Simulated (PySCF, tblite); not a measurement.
# C₁₃H₁₆O₂: NMR shifts

Aim: compute the NMR shifts of C₁₃H₁₆O₂ (`O=C(OC1CCCCC1)c1ccccc1`).

Programs: tblite 0.8.0 and PySCF 2.14.0, with routines of our own; each step states its level. All values are computed. Atoms count from 0.

## (1) The starting structure

31 atoms, charge 0, multiplicity 1; geometry from: force field, distance geometry or constructed start.

## (2) Relaxing the molecule with GFN2-xTB

The job: settings as JSON, then the geometry in Å.

```
{"job": {"kind": "relax", "xc": "GFN2-xTB", "basis": "xTB"}, "charge": 0, "multiplicity": 1}
O     -0.736100     2.092500     0.342800
C     -1.065900     0.929400     0.182600
O     -0.218400    -0.141100     0.199500
C      1.169300     0.158700     0.401400
C      1.821700    -1.111200     0.976100
C      3.328900    -0.951200     1.115700
C      3.981500    -0.535800    -0.203000
C      3.335400     0.718700    -0.778200
C      1.824600     0.551300    -0.920300
C     -2.468100     0.484100    -0.039000
C     -2.813400    -0.863400    -0.218500
C     -4.146900    -1.224200    -0.429800
C     -5.139400    -0.241700    -0.463500
C     -4.797500     1.098800    -0.297100
C     -3.470900     1.468200    -0.080900
H      1.279100     0.961200     1.151200
H      1.375700    -1.351100     1.945200
H      1.597900    -1.968900     0.320700
H      3.546600    -0.193400     1.886400
H      3.774000    -1.891500     1.469100
H      5.049300    -0.357100    -0.043100
H      3.893400    -1.357800    -0.921500
H      3.774900     0.943900    -1.751800
H      3.543100     1.568400    -0.130900
H      1.597200    -0.200500    -1.682100
H      1.377100     1.485800    -1.288700
H     -2.054000    -1.640000    -0.190800
H     -4.409600    -2.267500    -0.564600
H     -6.172300    -0.524600    -0.636600
H     -5.571700     1.863600    -0.321200
H     -3.212700     2.514000     0.052500
```

Run with:

```bash
OMP_NUM_THREADS=2 python large_run.py task.json out
```

This one command runs all jobs of the session in turn.

What it wrote:

```text
step      E/eV     max force
  0   -1201.47493    1.296
  1   -1201.52780    0.910
  2   -1201.54374    0.545
  3   -1201.55239    0.298
  4   -1201.55757    0.182
  5   -1201.56041    0.193
  6   -1201.56319    0.097
  7   -1201.56500    0.089
  8   -1201.56661    0.091
  9   -1201.56788    0.082
 10   -1201.56895    0.081
 11   -1201.56990    0.078
 12   -1201.57095    0.068
 13   -1201.57215    0.088
 14   -1201.57334    0.085
 15   -1201.57425    0.060
 16   -1201.57481    0.049
 17   -1201.57521    0.037
 18   -1201.57556    0.038
 19   -1201.57588    0.036
 20   -1201.57612    0.030
 21   -1201.57632    0.033
 22   -1201.57653    0.032
 23   -1201.57672    0.026
 24   -1201.57684    0.023
 25   -1201.57692    0.017
```

The steps of the relaxation:

```
step  energy from step 0 (eV)  largest force (eV/Å)
   0                   0.0000                1.2958
   1                  -0.0529                0.9097
   2                  -0.0688                0.5453
   3                  -0.0775                0.2973
   4                  -0.0826                0.1815
   5                  -0.0855                0.1925
   6                  -0.0883                0.0979
   7                  -0.0901                0.0886
   8                  -0.0917                0.0906
   9                  -0.0929                0.0819
  10                  -0.0940                0.0811
  11                  -0.0950                0.0778
  12                  -0.0960                0.0684
  13                  -0.0972                0.0883
  15                  -0.0993                0.0598
  16                  -0.0999                0.0487
  17                  -0.1003                0.0369
  18                  -0.1006                0.0385
  19                  -0.1010                0.0362
  21                  -0.1014                0.0333
  22                  -0.1016                0.0327
  23                  -0.1018                0.0257
  24                  -0.1019                0.0233
  25                  -0.1020                0.0173
```

Distances of close pairs at the start and the end, largest changes first:

```
   bond  before (Å)  after (Å)  change (Å)
  C1–O2       1.365      1.336      -0.030
C10–C11       1.398      1.382      -0.015
  C3–C4       1.539      1.525      -0.014
 C9–C14       1.406      1.392      -0.013
C13–C14       1.394      1.382      -0.012
  O0–C1       1.220      1.208      -0.011
C11–C12       1.397      1.386      -0.011
 C4–H17       1.102      1.092      -0.010
```

The end geometry stands in the next job.

## (3) Relaxing the molecule at PBE0-D3(BJ)/def2-SVP

The job: settings as JSON, then the geometry in Å.

```
{"job": {"xc": "PBE0", "basis": "def2-SVP", "d3": "d3bj", "grid": 1, "kind": "geom"}, "charge": 0, "multiplicity": 1}
O     -0.723932     2.052700     0.341758
C     -1.062383     0.903007     0.187378
O     -0.217943    -0.131618     0.203984
C      1.174060     0.148898     0.396627
C      1.814502    -1.116032     0.957659
C      3.318865    -0.926738     1.123592
C      3.959547    -0.546120    -0.207555
C      3.322187     0.725690    -0.758750
C      1.818407     0.541726    -0.932083
C     -2.465898     0.474377    -0.037871
C     -2.808072    -0.863631    -0.213314
C     -4.128868    -1.212335    -0.424939
C     -5.110943    -0.234527    -0.463054
C     -4.773987     1.098696    -0.289288
C     -3.455480     1.452933    -0.077629
H      1.264412     0.979626     1.109375
H      1.351746    -1.362085     1.914777
H      1.616931    -1.937300     0.265620
H      3.507723    -0.138264     1.855417
H      3.761672    -1.850023     1.501998
H      5.031980    -0.393570    -0.073182
H      3.821007    -1.361007    -0.921832
H      3.770279     0.982575    -1.720260
H      3.506479     1.553299    -0.070336
H      1.617670    -0.249329    -1.658908
H      1.361842     1.464821    -1.293601
H     -2.038803    -1.619193    -0.182213
H     -4.395100    -2.250396    -0.562125
H     -6.141389    -0.512648    -0.629022
H     -5.538738     1.860851    -0.320343
H     -3.164989     2.483309     0.059814
```

What it wrote:

```text
step   0  E = -654.30351460  max force = 0.012624
step   1  E = -654.30572478  max force = 0.002043
step   2  E = -654.30574910  max force = 0.000442
step   3  E = -654.30571504  max force = 0.001309
step   4  E = -654.30573689  max force = 0.001062
step   5  E = -654.30574343  max force = 0.000325
optimisation converged
```

It took 97 s on 2 threads of Arm Neoverse V2, shared host; peak memory 1.6 GiB.

Relaxation path:

```
step  energy from step 0 (eV)  largest force component (eV/Å)
   0                   0.0000                          0.6492
   1                  -0.0601                          0.1051
   2                  -0.0608                          0.0227
   3                  -0.0599                          0.0673
   4                  -0.0605                          0.0546
   5                  -0.0606                          0.0167
```

Distances of close pairs at the start and the end, largest changes first:

```
   bond  before (Å)  after (Å)  change (Å)
C12–H28       1.080      1.093      +0.013
 C5–H18       1.092      1.105      +0.012
C14–H30       1.079      1.092      +0.012
 C7–H23       1.092      1.105      +0.012
 C6–H21       1.092      1.105      +0.012
C13–H29       1.080      1.092      +0.012
C11–H27       1.080      1.092      +0.012
 C4–H17       1.092      1.104      +0.012
```

The final coordinates are the input of the step that follows.

```
                         at the end point                value
  point group (found at 0.08 Å tolerance)                   C1
rotational constants (GHz, main isotopes)  1.803, 0.263, 0.246
                        dipole moment (D)                 1.86
```

## (4) NMR shifts: GIAO PBE0/pcSseg-2

The job: settings as JSON, then the geometry in Å.

```
{"job": {"kind": "nmr", "xc": "PBE0", "basis": "pcSseg-2", "pop": true}, "charge": 0, "multiplicity": 1}
O     -0.325702     2.081748     0.341414
C     -0.656641     0.936120     0.154985
O      0.198765    -0.091081     0.133072
C      1.587198     0.197532     0.323414
C      2.227257    -1.034922     0.934656
C      3.731336    -0.841266     1.099371
C      4.394199    -0.462926    -0.221712
C      3.738162     0.770269    -0.834088
C      2.233772     0.578935    -0.999936
C     -2.062569     0.504204    -0.074741
C     -2.407232    -0.836420    -0.278886
C     -3.738258    -1.186052    -0.489594
C     -4.726369    -0.201300    -0.497060
C     -4.384182     1.136394    -0.293585
C     -3.055339     1.489378    -0.082954
H      1.663098     1.050856     1.017367
H      1.746498    -1.256607     1.900276
H      2.027653    -1.895669     0.272878
H      3.916435    -0.042954     1.840141
H      4.184113    -1.755935     1.513222
H      5.472494    -0.291943    -0.074311
H      4.306567    -1.308978    -0.926783
H      4.195306     1.012080    -1.806430
H      3.922685     1.642661    -0.182218
H      2.031149    -0.227134    -1.726660
H      1.761854     1.495509    -1.384498
H     -1.623389    -1.594741    -0.271557
H     -4.007699    -2.232582    -0.649227
H     -5.770389    -0.478081    -0.662852
H     -5.158811     1.906501    -0.299627
H     -2.756950     2.526865     0.079956
```

With the program's defaults for keys left out, this is: GIAO PBE0/pcSseg-2 NMR shielding, non-relativistic, gas phase.

What it wrote:

```text
start: PBE on a coarse grid of 24900 points
cycle   1  E = -654.6140857229  dE =  1.936e+00  |g| = 1.192e+00  |ddm| = 4.057e+00
cycle   2  E = -653.5896034284  dE =  1.024e+00  |g| = 2.497e+00  |ddm| = 4.973e+00
cycle   3  E = -654.8194405520  dE = -1.230e+00  |g| = 6.839e-01  |ddm| = 4.292e+00
cycle   4  E = -654.9103398915  dE = -9.090e-02  |g| = 1.868e-01  |ddm| = 6.062e-01
cycle   5  E = -654.9147231617  dE = -4.383e-03  |g| = 9.924e-02  |ddm| = 1.926e-01
cycle   6  E = -654.9166881773  dE = -1.965e-03  |g| = 2.955e-02  |ddm| = 8.918e-02
cycle   7  E = -654.9168711211  dE = -1.829e-04  |g| = 1.086e-02  |ddm| = 3.060e-02
cycle   8  E = -654.9169000387  dE = -2.892e-05  |g| = 3.502e-03  |ddm| = 1.058e-02
final grid: 228775 points
cycle   9  E = -654.9734313454  dE = -1.012e-02  |g| = 6.874e-02  |ddm| = 6.568e-01
cycle  10  E = -654.9722625162  dE =  1.169e-03  |g| = 1.055e-01  |ddm| = 1.192e-01
cycle  11  E = -654.9743291930  dE = -2.067e-03  |g| = 1.593e-02  |ddm| = 7.839e-02
cycle  12  E = -654.9743614570  dE = -3.226e-05  |g| = 7.887e-03  |ddm| = 1.749e-02
cycle  13  E = -654.9743715485  dE = -1.009e-05  |g| = 1.571e-03  |ddm| = 5.761e-03
cycle  14  E = -654.9743732083  dE = -1.660e-06  |g| = 4.537e-04  |ddm| = 2.278e-03
cycle  15  E = -654.9743744325  dE = -1.224e-06  |g| = 1.352e-04  |ddm| = 9.873e-04
cycle  16  E = -654.9743766570  dE = -2.225e-06  |g| = 6.653e-05  |ddm| = 9.059e-04
converged SCF energy = -654.9743766570

GIAO shielding tensors (ppm)
atom      isotropic    diamagn.    paramagn.     s11        s22        s33       span
  0 O      -65.537     405.468    -471.004   -329.970   -205.272    338.632    668.602
  1 C       11.259     260.014    -248.755    -83.921     51.537     66.162    150.084
  2 O      103.520     405.631    -302.111    -54.088    164.501    200.147    254.234
  3 C      108.936     250.369    -141.433     75.494    104.768    146.546     71.052
  4 C      148.860     249.671    -100.811    141.446    147.158    157.976     16.529
  5 C      155.536     238.972     -83.436    150.734    152.382    163.493     12.760
  6 C      154.909     237.344     -82.435    150.525    155.387    158.817      8.292
  7 C      156.152     239.270     -83.118    150.643    152.897    164.917     14.274
  8 C      149.065     253.959    -104.893    135.903    152.390    158.903     22.999
  9 C       43.792     252.359    -208.567    -55.823     29.029    158.171    213.994
 10 C       44.605     260.953    -216.348    -62.835     20.493    176.158    238.993
 11 C       47.275     254.170    -206.896    -66.414     34.185    174.053    240.467
 12 C       41.635     249.699    -208.064    -74.642     25.677    173.870    248.513
 13 C       46.718     252.971    -206.253    -66.418     32.388    174.184    240.602
 14 C       42.329     257.085    -214.756    -71.251     19.731    178.506    249.757
 15 H       26.340      38.028     -11.687     22.490     26.669     29.861      7.371
 16 H       29.330      34.283      -4.953     24.846     28.534     34.609      9.763
 17 H       29.715      36.227      -6.512     25.513     29.052     34.579      9.066
 18 H       29.849      28.364       1.485     26.062     27.849     35.636      9.574
 19 H       29.405      24.993       4.412     24.331     27.362     36.522     12.191
 20 H       29.598      21.366       8.231     24.934     27.238     36.621     11.686
 21 H       30.092      27.363       2.729     26.618     27.661     35.997      9.379
 22 H       29.503      25.789       3.714     24.368     27.546     36.596     12.228
 23 H       29.832      28.833       0.998     25.480     28.368     35.647     10.167
 24 H       30.210      37.373      -7.162     26.434     29.748     34.449      8.016
 25 H       28.972      35.793      -6.821     23.621     29.532     33.763     10.143
 26 H       22.810      39.441     -16.632     17.826     21.049     29.553     11.727
 27 H       23.626      30.575      -6.948     20.013     23.369     27.497      7.484
 28 H       23.501      24.366      -0.865     20.310     23.301     26.893      6.583
 29 H       23.568      26.647      -3.078     20.020     23.613     27.073      7.053
 30 H       22.560      34.476     -11.916     18.269     21.107     28.304     10.036
```

It took 67 s on 2 threads of Arm Neoverse V2, shared host; peak memory 1.9 GiB.

The references, computed at this level on geometries of the same kind, shield at (ppm): 1H TMS 31.25, 13C TMS 184.1, 17O H2O 328.2. Their shielding less the atom's gives the shift. The references are single molecules in the gas phase, so shifts against H2O, NH3, PH3, H3PO4 or CFCl3 are not on the usual liquid scales and can be off by tens of ppm. Atoms listed in one row are averaged.

```
   atoms                        environment  σ (ppm)  δ (ppm)
      C1              ester carbonyl carbon     11.3    172.9
     C12                        aromatic CH     41.6    142.5
C10, C14                        aromatic CH     43.5    140.7
      C9        substituted aromatic carbon     43.8    140.3
C11, C13                        aromatic CH     47.0    137.1
      C3                 sp3 CH bonded to O    108.9     75.2
  C4, C8                  sp3 CH2 in a ring    149.0     35.2
      C6                  sp3 CH2 in a ring    154.9     29.2
  C5, C7                  sp3 CH2 in a ring    155.8     28.3
H26, H30         hydrogen on an aromatic CH    22.68     8.56
     H28         hydrogen on an aromatic CH    23.50     7.74
H27, H29         hydrogen on an aromatic CH    23.60     7.65
     H15  hydrogen on an sp3 CH bonded to O    26.34     4.90
H16, H25   hydrogen on an sp3 CH2 in a ring    29.15     2.09
H19, H22   hydrogen on an sp3 CH2 in a ring    29.45     1.79
     H20   hydrogen on an sp3 CH2 in a ring    29.60     1.65
H18, H23   hydrogen on an sp3 CH2 in a ring    29.84     1.40
H17, H24   hydrogen on an sp3 CH2 in a ring    29.96     1.28
     H21   hydrogen on an sp3 CH2 in a ring    30.09     1.15
      O0              ester carbonyl oxygen    -65.5    393.7
      O2                ester alkoxy oxygen    103.5    224.6
```

The run also stored atomic charges by several schemes (e):

```
   atoms  Mulliken    IAO  Hirshfeld  ESP fit
      O0     -0.45  -0.49      -0.25    -0.53
      C1      0.55   0.52       0.20     0.63
      O2     -0.40  -0.35      -0.09    -0.55
      C3      0.18   0.09       0.04     0.61
  C4, C8     -0.05  -0.27      -0.08    -0.31
  C5, C7     -0.06  -0.26      -0.07    -0.07
      C6     -0.07  -0.26      -0.08    -0.09
      C9      0.10  -0.06      -0.02     0.06
C10, C14     -0.11  -0.13      -0.04    -0.17
C11, C13     -0.04  -0.15      -0.05    -0.10
     C12      0.02  -0.14      -0.04    -0.12
```

Mayer bond orders: O0–C1 1.83, C1–O2 1.10, O2–C3 0.79, C3–C4 0.96, C4–C5 0.96, C5–C6 0.98, C6–C7 0.98, C7–C8 0.97, C1–C9 1.00, C9–C10 1.38, C10–C11 1.46, C11–C12 1.40, C12–C13 1.40, C13–C14 1.44, C8–C3 0.98, C14–C9 1.43.

Ring of atoms C3, C4, C5, C6, C7, C8: NICS(0) -3.3, NICS(1) -2.2, NICS(1)zz 2.8 ppm (means of both faces).

Ring of atoms C9, C10, C11, C12, C13, C14: NICS(0) -8.2, NICS(1) -10.0, NICS(1)zz -28.0 ppm (means of both faces).

## (5) NMR shifts: GIAO KT3/pcSseg-2

Settings changed since step 4:

```diff
@@ -1,2 +1,2 @@
-{"job": {"kind": "nmr", "xc": "PBE0", "basis": "pcSseg-2", "pop": true}, "charge": 0, "multiplicity": 1}
+{"job": {"kind": "nmr", "xc": "KT3", "basis": "pcSseg-2", "pop": false}, "charge": 0, "multiplicity": 1}
 O     -0.325702     2.081748     0.341414
```

Method: GIAO KT3/pcSseg-2 NMR shielding, non-relativistic, gas phase.

What it wrote:

```text
start: PBE on a coarse grid of 24900 points
cycle   1  E = -654.6140857229  dE =  1.936e+00  |g| = 1.192e+00  |ddm| = 4.057e+00
cycle   2  E = -653.5896034882  dE =  1.024e+00  |g| = 2.497e+00  |ddm| = 4.973e+00
cycle   3  E = -654.8194405336  dE = -1.230e+00  |g| = 6.839e-01  |ddm| = 4.292e+00
cycle   4  E = -654.9103395618  dE = -9.090e-02  |g| = 1.868e-01  |ddm| = 6.062e-01
cycle   5  E = -654.9147223658  dE = -4.383e-03  |g| = 9.924e-02  |ddm| = 1.926e-01
cycle   6  E = -654.9166864273  dE = -1.964e-03  |g| = 2.955e-02  |ddm| = 8.913e-02
cycle   7  E = -654.9168694580  dE = -1.830e-04  |g| = 1.086e-02  |ddm| = 3.057e-02
cycle   8  E = -654.9168999441  dE = -3.049e-05  |g| = 3.502e-03  |ddm| = 1.060e-02
final grid: 228775 points
cycle   9  E = -666.0572735989  dE = -5.201e-02  |g| = 1.735e-01  |ddm| = 4.769e+00
cycle  10  E = -666.0381846427  dE =  1.909e-02  |g| = 3.604e-01  |ddm| = 5.160e-01
cycle  11  E = -666.0620660419  dE = -2.388e-02  |g| = 5.082e-02  |ddm| = 3.639e-01
cycle  12  E = -666.0625009719  dE = -4.349e-04  |g| = 2.203e-02  |ddm| = 4.982e-02
cycle  13  E = -666.0625890998  dE = -8.813e-05  |g| = 5.287e-03  |ddm| = 1.847e-02
cycle  14  E = -666.0625953500  dE = -6.250e-06  |g| = 1.421e-03  |ddm| = 5.939e-03
cycle  15  E = -666.0625960051  dE = -6.550e-07  |g| = 7.318e-04  |ddm| = 1.670e-03
cycle  16  E = -666.0625962387  dE = -2.336e-07  |g| = 1.741e-04  |ddm| = 9.479e-04
cycle  17  E = -666.0625969489  dE = -7.103e-07  |g| = 6.110e-05  |ddm| = 6.412e-04
converged SCF energy = -666.0625969489

GIAO shielding tensors (ppm)
atom      isotropic    diamagn.    paramagn.     s11        s22        s33       span
  0 O      -41.183     405.060    -446.243   -277.389   -173.299    327.140    604.529
  1 C       20.472     264.108    -243.636    -65.464     61.179     65.701    131.165
  2 O       96.869     406.645    -309.775    -47.890    150.849    187.649    235.539
  3 C      106.608     253.182    -146.574     72.978    104.653    142.193     69.215
  4 C      145.524     252.459    -106.935    137.936    143.212    155.424     17.487
  5 C      150.937     239.377     -88.440    144.324    148.116    160.371     16.048
  6 C      150.557     236.602     -86.045    145.934    152.702    153.035      7.101
  7 C      151.552     239.499     -87.948    144.248    148.696    161.711     17.463
  8 C      145.513     256.777    -111.264    132.511    147.694    156.335     23.824
  9 C       52.424     263.617    -211.193    -37.114     39.367    155.018    192.131
 10 C       54.238     266.947    -212.709    -43.023     35.075    170.661    213.683
 11 C       55.870     257.752    -201.882    -47.737     47.210    168.138    215.875
 12 C       51.327     252.942    -201.615    -54.246     40.084    168.144    222.389
 13 C       55.352     255.902    -200.550    -47.553     45.587    168.021    215.574
 14 C       52.249     260.757    -208.508    -50.716     34.319    173.143    223.859
 15 H       26.351      39.541     -13.190     22.693     26.591     29.769      7.076
 16 H       29.398      35.917      -6.519     25.168     28.662     34.364      9.197
 17 H       29.757      38.320      -8.563     25.770     29.274     34.226      8.455
 18 H       29.820      28.494       1.327     26.239     28.039     35.183      8.944
 19 H       29.403      23.383       6.020     24.570     27.528     36.110     11.540
 20 H       29.631      18.226      11.405     25.283     27.402     36.207     10.924
 21 H       30.100      27.690       2.410     26.824     27.889     35.588      8.763
 22 H       29.508      24.274       5.235     24.618     27.716     36.191     11.572
 23 H       29.807      28.973       0.834     25.683     28.555     35.184      9.501
 24 H       30.252      39.473      -9.221     26.698     29.977     34.082      7.384
 25 H       29.016      37.486      -8.471     23.932     29.644     33.471      9.540
 26 H       23.250      42.662     -19.413     18.402     21.843     29.504     11.102
 27 H       24.039      28.883      -4.844     20.583     24.041     27.493      6.910
 28 H       23.940      20.058       3.882     20.873     24.035     26.912      6.039
 29 H       23.977      22.776       1.202     20.579     24.277     27.076      6.496
 30 H       23.018      34.748     -11.730     18.891     21.913     28.251      9.359
```

Run time: 38 s. Hardware: 2 threads of Arm Neoverse V2, shared host; peak memory 1.4 GiB.

(Part 1 of 2 ends here.)
